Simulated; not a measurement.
# H on a two-dimensional sheet of BAs of the honeycomb type: a probe moved over the surface at fixed height, part 3 of 3

How does the energy of H on a two-dimensional sheet of BAs of the honeycomb type (2 atoms of substrate and one adsorbate in a 1 × 1 cell) change over two coordinates at once? A grid of runs gives the map.

DFT PBE+D3(BJ), scalar-relativistic, plane waves, PAW.

## (10) A run with other settings

input.yaml reads:

```yaml
crystal:
  lattice:
    - [3.3752581598, 0.0, 0.0]
    - [-1.6876290799, 2.9230593107, 0.0]
    - [0.0, 0.0, 17.3]
  atoms:
    - { symbol: B, position: [0.3333333333, 0.6666666667, 0.2312138728] }
    - { symbol: As, position: [0.6666666667, 0.3333333333, 0.2312138728] }
    - { symbol: H, position: [0.6666666667, 0.8333333333, 0.4219653179], spin: 1.0 }
basis:
  ecutwfc: 420
kpoints:
  mp_grid: { grid: [9, 9, 1] }
hamiltonian:
  xc: pbe
  dispersion: d3bj
scf:
  occupations: { method: gaussian, width: 0.05 }
  max_iter: 3
output:
  forces: true
  eigenvalues: true
magnetization:
  spin_polarized: true
efield:
  axis: 3
  dipole_correction: true
  ramp_width: 0.04
```

On the command line:

```
> dft run input.yaml --threads 1 --pin off --max-ram 3072MiB --backend cpu --events-out ev --progress --plain --runs-dir out
```

Standard output:

```text
Warning: RAYON_NUM_THREADS=1 ignored (pool sized by the plan → 1); use --threads N
Engine: dft, aarch64-unknown-linux-gnu
Pseudopotentials: kind: paw
Pseudopotential: B, paw, valence charge 3, recommended cutoff 420 eV (normal), B.paw
Pseudopotential: As, paw, valence charge 15, recommended cutoff 420 eV (normal), As.paw
Pseudopotential: H, paw, valence charge 1, recommended cutoff 420 eV (normal), H.paw
Functional definition: PBE
  parameter kappa = 0.804
  parameter beta = 0.06672455060314922
  exchange = pbe_x(kappa = kappa, mu = beta*pi^2/3)
  correlation = pbe_c(beta = beta)
Crystal: 3 atoms, lattice volume = 170.683 Å³
Basis set: ecut = 420 eV, 3393 PW (Γ), exchange–correlation on 48×48×240 points (8 copies of the dense FFT grid, shifted against one another)
Bands: 14, of which v1, the nominal top of the filled ones, is band 10 counted from 1 (9 counted from 0)
Symmetry: 2 space group operations
k-points: 25 of 81 (time reversal used)
Non-local potential: B, projectors of the file, l = 0: 2, l = 1: 2, l = 2: 1
Non-local potential: As, projectors of the file, l = 0: 2, l = 1: 2, l = 2: 3, l = 3: 1
Non-local potential: H, projectors of the file, l = 0: 2, l = 1: 1
PAW form: soft (Blöchl's): semilocal exchange-correlation on the pseudo side does not see the compensation charge
PAW one-centre angular grid: B, 110 points (default); XC on 64 Gauss nodes
PAW one-centre angular grid: As, 590 points (default); XC on 64 Gauss nodes
PAW one-centre angular grid: H, 110 points (default); XC on 64 Gauss nodes
Starting moments: Σ|m| = 1 μB on 1 of 3 sites
Initial wavefunctions: pseudopotential atomic-orbital guess
Functional: x = pbe(κ = 0.804, μ = 0.2195149727645171), c = pbe(β = 0.06672455060314922)
SCF iter   1: F=—  HF=-5025.888281 eV  |F-HF|=—  |Δ(HF+E_count)|=         —  Δρ=1.63e-2 (↑1.63e-2 ↓1.57e-2)  dr2=2.36e0  dr2_m=9.10e-3  M=0.999 μB ∫|m|=1.001 μB  β_m=1.00  ethr=3.10e-3  p=-0.000 e·Å  D=-1.31e-6 V/Å  ΔV_dip=0.00 eV  dr2_dipole=1.32e-7  V_vac-E_F(+/−)=6.18/6.18 eV  ⟨swp⟩=5.1  Hψ=8725  notcnv=0
efield: sawtooth ramp at fractional position 0.8066 (placed from the atoms, in the widest stretch of the axis that holds none; the zero of the levels goes with the place), width 0.0400; the density the first Hamiltonian is built on has a dipole p = -0.000 e·Å; the dipole correction subtracts the counter field D = -1.31e-6 V/Å, which shifts the + side's vacuum level by +0.00 eV against the − side's; the planar-averaged density in the ramp window peaks in size at 1.5e-6 e/Å³
preconditioner: auto → none  [insulator: Δε(μ)=0.146 eV  Ē_g=10.129 eV  σ=0.050 eV  W_gap=0.96  n_scr=10 (ndim 8)  ℏωp=8.2 eV  f_vac=0.611  D(μ)=0.07/eV (n_scr^D=0)  ε∞_Penn≈1.6]
SCF iter   2: F=—  HF=-5025.324421 eV  |F-HF|=—  |Δ(HF+E_count)|=   5.64e-1  Δρ=7.72e-3 (↑7.72e-3 ↓7.28e-3)  dr2=3.18e-1  dr2_m=2.54e-3  M=1.000 μB ∫|m|=1.003 μB  β_m=1.00  ethr=3.10e-3  p=-0.000 e·Å  D=-1.60e-4 V/Å  ΔV_dip=0.00 eV  dr2_dipole=2.89e-6  V_vac-E_F(+/−)=5.30/5.30 eV  ⟨swp⟩=5.9  Hψ=6036  notcnv=0  κ⁻¹=1.0e0(r=1)
SCF iter   3: F=—  HF=-5025.260418 eV  |F-HF|=—  |Δ(HF+E_count)|=   6.40e-2  Δρ=4.62e-3 (↑4.62e-3 ↓4.33e-3)  dr2=9.38e-2  dr2_m=9.53e-4  M=1.000 μB ∫|m|=1.004 μB  β_m=1.00  ethr=1.67e-3  p=-0.001 e·Å  D=-1.05e-3 V/Å  ΔV_dip=0.02 eV  dr2_dipole=8.00e-6  V_vac-E_F(+/−)=4.88/4.86 eV  ⟨swp⟩=6.0  Hψ=5503  notcnv=0  κ⁻¹=3.2e-2(r=2)
Error: did not converge after 3 iterations: dr2 = 9.38e-2 (threshold 1.00e-7), under the density mixer `broyden`, the choice of which `scf.mixing.algorithm: auto` left to the run (type `scf.mixing.algorithm: broyden` to keep it); raise `scf.max_iter`, which need not help a stalled SCF, or adjust the mixing (`scf.mixing`) or, under a smearing, its width (`scf.occupations.width`, in either direction: another width is another result); this SCF holds its density and magnetisation to the symmetry operations that it keeps, and cannot end on a state that breaks one of them: if the state sought breaks one, re-run with `crystal.symmetry.detect: false`, without `crystal.symmetry.time_reversal: true`, on a non-collinear deck whose state breaks time reversal, with `crystal.symmetry.time_reversal: false` beside it (there exact exchange or a DFT+U term alone can polarise the run; a magnetic state wants starting moments), where the deck allows it (that run may end on another state, and need not converge either); this run sums exchange and correlation on more points than the dense box has (`basis.xc_grid`), where a deck that converges on the dense box may not converge: try another level (where the key is left out runs that use forces, runs that use the stress, dielectric runs by a finite field, finite-displacement phonons, runs of phonons.displacement_patterns under a GGA or a meta-GGA, phonons by method: dfpt, dielectric runs by the response, runs on support functions, runs on PAW files under a meta-GGA or a hybrid on one, runs at kind: all_electron or under a hybrid on a GGA, runs under a text's formulas of a gradient, and runs on PAW files that evaluate rPW86 or Becke's exchange or LYP's correlation can take a finer level, which can go by the root key accuracy; a number is taken as typed), or, where it is served, `1`, the dense box, on which forces and the stress change with where the atoms sit on the grid; a lower level also moves a field's Born charges, by the response (dielectric, § Limitations, in the input reference) or by a finite field; under a meta-GGA, try another mixer (`scf.mixing.algorithm: anderson`); mind that the stability of the state on which such a run converges can go unchecked at the default of `scf.lower_state_search`; see `basis.xc_grid`, Limitations — the other mixer that `auto` picks from is left to try (`scf.mixing.algorithm: msr1`); it can need more iterations, either can converge an SCF that the other leaves open, and the two can end on different states; the input reference at `scf.mixing.algorithm` says more, and from which start to try it
```

Run time: 8.5 s. Hardware: 1 thread of Arm Neoverse V2, shared host; peak memory 0.37 GiB.

Residual by cycle in both runs. The quantity is the density residual dr2, in eV.

```csv
cycle,this run,step 9
1,2.36,2.35
2,0.318,0.322
3,0.0938,0.0967
4,-,0.00459
5,-,8.1e-4
6,-,1.5e-4
7,-,1.3e-5
8,-,2.8e-6
9,-,9.3e-7
10,-,7.8e-8
11,-,8.0e-9
12,-,1.4e-8
```

## (11) What went wrong

After 3 cycles the loop was ended unconverged. The density residual dr2 fell from 2.36 to 0.0938 eV (threshold 1.0e-7) and was still falling. Its last energy is not a result.

In the input, scf.max_iter is 3. The run was allowed too few self-consistency cycles to reach its threshold.

What to do: delete scf.max_iter (the default then holds).

## (12) Point (1/6, 4/6) of the map's two axes

input.yaml reads:

```yaml
crystal:
  lattice:
    - [3.3752581598, 0.0, 0.0]
    - [-1.6876290799, 2.9230593107, 0.0]
    - [0.0, 0.0, 17.3]
  atoms:
    - { symbol: B, position: [0.3333333333, 0.6666666667, 0.2312138728] }
    - { symbol: As, position: [0.6666666667, 0.3333333333, 0.2312138728] }
    - { symbol: H, position: [0.5, 1.3333333333, 0.4219653179], spin: 1.0 }
basis:
  ecutwfc: 420
kpoints:
  mp_grid: { grid: [9, 9, 1] }
hamiltonian:
  xc: pbe
  dispersion: d3bj
scf:
  occupations: { method: gaussian, width: 0.05 }
output:
  forces: true
  eigenvalues: true
  populations: true
magnetization:
  spin_polarized: true
efield:
  axis: 3
  dipole_correction: true
  ramp_width: 0.04
```

On the command line:

```
> dft run input.yaml --threads 1 --pin off --max-ram 3072MiB --backend cpu --events-out ev --progress --plain --runs-dir out
```

Standard output, cut to the lines that bear on the results:

```text
[...]
this state was not tested for a lower state beside it, because the mixer in use, unlike msr1, does not test its closes by its own steps (another_mixer; see scf.mixing.algorithm and scf.lower_state_search)
SCF converged after 11 iterations
an eigenvalue changed by more than its tolerance at an iteration that met the thresholds in force, so the SCF went on 1 time: the last check found none over its tolerance
[...]
--- Band table (eV; the first three rows and the last of 82) ---
  k-point 0 ↑: bands = ["-37.8180", "-37.8043", "-37.8043", "-37.7825", "-37.7824", "-16.1687", "-6.5189", "-5.4079", "-3.8343", "-3.8341", "1.4803", "1.7159", "2.2570", "2.5426"]
[...]
--- Löwdin populations: 3 sites ---
  site symbol       q [e]    m [muB]
     0      B      3.4934     0.0139
     1     As     14.4260    -0.0083
     2      H      1.0015     0.9914
  spilling = 0.004163 (of n_electrons = 19.000000)
```

It took 23 s on 1 thread of Arm Neoverse V2, shared host; peak memory 0.47 GiB.

Read from this run: gap on the mesh 0.66 eV (a mesh can miss band crossings, so it may be none); dipole along +c -0.007 e·Å per cell.

## (13) The run at (3/6, 2/6) of the map's two axes

input.yaml, as its differences from that of step 12:

```diff
@@ -8,3 +8,3 @@
     - { symbol: As, position: [0.6666666667, 0.3333333333, 0.2312138728] }
-    - { symbol: H, position: [0.5, 1.3333333333, 0.4219653179], spin: 1.0 }
+    - { symbol: H, position: [0.8333333333, 1.0, 0.4219653179], spin: 1.0 }
 basis:
```

On the command line:

```
> dft run input.yaml --threads 1 --pin off --max-ram 3072MiB --backend cpu --events-out ev --progress --plain --runs-dir out
```

Standard output, cut to the lines that bear on the results:

```text
Warning: RAYON_NUM_THREADS=1 ignored (pool sized by the plan → 1); use --threads N
[...]
[... 5 set-up lines as earlier in the session ...]
[...]
Crystal: 3 atoms, lattice volume = 170.683 Å³
[...]
  atom   3  H      0.00678400    -0.00084797    -0.03467449
[...]
--- Band table (eV; the first three rows and the last of 82) ---
  k-point 0 ↑: bands = ["-37.7897", "-37.7765", "-37.7765", "-37.7542", "-37.7542", "-16.1418", "-6.4877", "-5.4378", "-3.8077", "-3.8076", "1.5111", "1.7323", "2.2361", "2.5687"]
[...]
--- Löwdin populations: 3 sites ---
  site symbol       q [e]    m [muB]
     0      B      3.4949     0.0035
     1     As     14.4276     0.0001
     2      H      0.9989     0.9937
  spilling = 0.004137 (of n_electrons = 19.000000)
```

Wall time 26 s (1 thread of Arm Neoverse V2, shared host); peak memory 0.47 GiB.

Read from this run: gap on the mesh 0.74 eV; ionisation potential 4.97 eV (top face), 4.90 eV (bottom face); electron affinity 4.23 eV (top face), 4.15 eV (bottom face).

## (14) Energy over the grid

10 points were computed, 26 more follow by symmetry. Energies in meV, from the lowest computed point:

| position of H3 along the second surface vector, from above B1 ↓, position of H3 along the first surface vector, from above B1 → | 0/6 | 1/6 | 2/6 | 3/6 | 4/6 | 5/6 |
| --- | --- | --- | --- | --- | --- | --- |
| 5/6 | 6.3 | 8.0 | 9.0 | 9.0 | 8.0 | 6.3 |
| 4/6 | 6.1 | 9.0 | 10.2 | 9.0 | 6.1 | 4.4 |
| 3/6 | 5.8 | 9.0 | 9.0 | 5.8 | 2.1 | 2.1 |
| 2/6 | 6.1 | 8.0 | 6.1 | 2.1 | 0.0 | 2.1 |
| 1/6 | 6.3 | 6.3 | 4.4 | 2.1 | 2.1 | 4.4 |
| 0/6 | 6.2 | 6.3 | 6.1 | 5.8 | 6.1 | 6.3 |

The band gap on the k-mesh (eV) at each point:

```csv
"position of H3 along the second surface vector, from above B1 ↓, position of H3 along the first surface vector, from above B1 →",0/6,1/6,2/6,3/6,4/6,5/6
5/6,0.717,0.703,0.656,0.656,0.703,0.717
4/6,0.717,0.656,0.614,0.656,0.717,0.733
3/6,0.700,0.656,0.656,0.700,0.743,0.743
2/6,0.717,0.703,0.717,0.743,0.744,0.743
1/6,0.717,0.717,0.733,0.743,0.743,0.733
0/6,0.697,0.717,0.717,0.700,0.717,0.717
```

Energy (meV) at eleven even steps along the easiest path on the interpolated surface, from (4/6, 2/6) of the map's two axes: 0.0, 1.8, 5.0, 6.2, 6.2, 6.1, 5.4, 4.1, 2.4, 0.8, 0.0.

## (15) What came out

What follows sums up all 3 parts.

| quantity | value |
| --- | --- |
| lowest point | a sixfold hollow (As–As–As–B–B–B), (4/6, 2/6) of the map's two axes |
| highest computed point | (2/6, 4/6) of the map's two axes, 10.2 meV above the lowest |
| lowest point against the clean substrate (no gas reference taken off) | -13.648 eV |
| band gap on the k-mesh (eV) | 0.614 at (2/6, 4/6) of the map's two axes to 0.744 at (4/6, 2/6) of the map's two axes; 0.744 at the lowest point |
| time for all points | 3 min on 1 thread, shared host |
| step 7, run with occupations.width 0.005 (against step 6) | 0.0 meV/atom |
| step 10, run with max_iter 3 (against step 9) | not converged, 3 SCF cycles |

In words: The lowest computed point is at a sixfold hollow (As–As–As–B–B–B), (4/6, 2/6) of the map's two axes. No other kind of well shows on this grid. The highest computed point, the top site over a surface As atom, (2/6, 4/6) of the map's two axes, lies 10.2 meV above the lowest. On the interpolated surface the easiest way out of the lowest well to its copy in the next cell or period passes a barrier of about 6.2 meV. The host is rigid and the atom is kept to this plane, so wells and barriers of the map are not those of diffusion.

These are semilocal Kohn-Sham gaps, which aren't the measured quantity. Such gaps usually fall short of the measured ones.
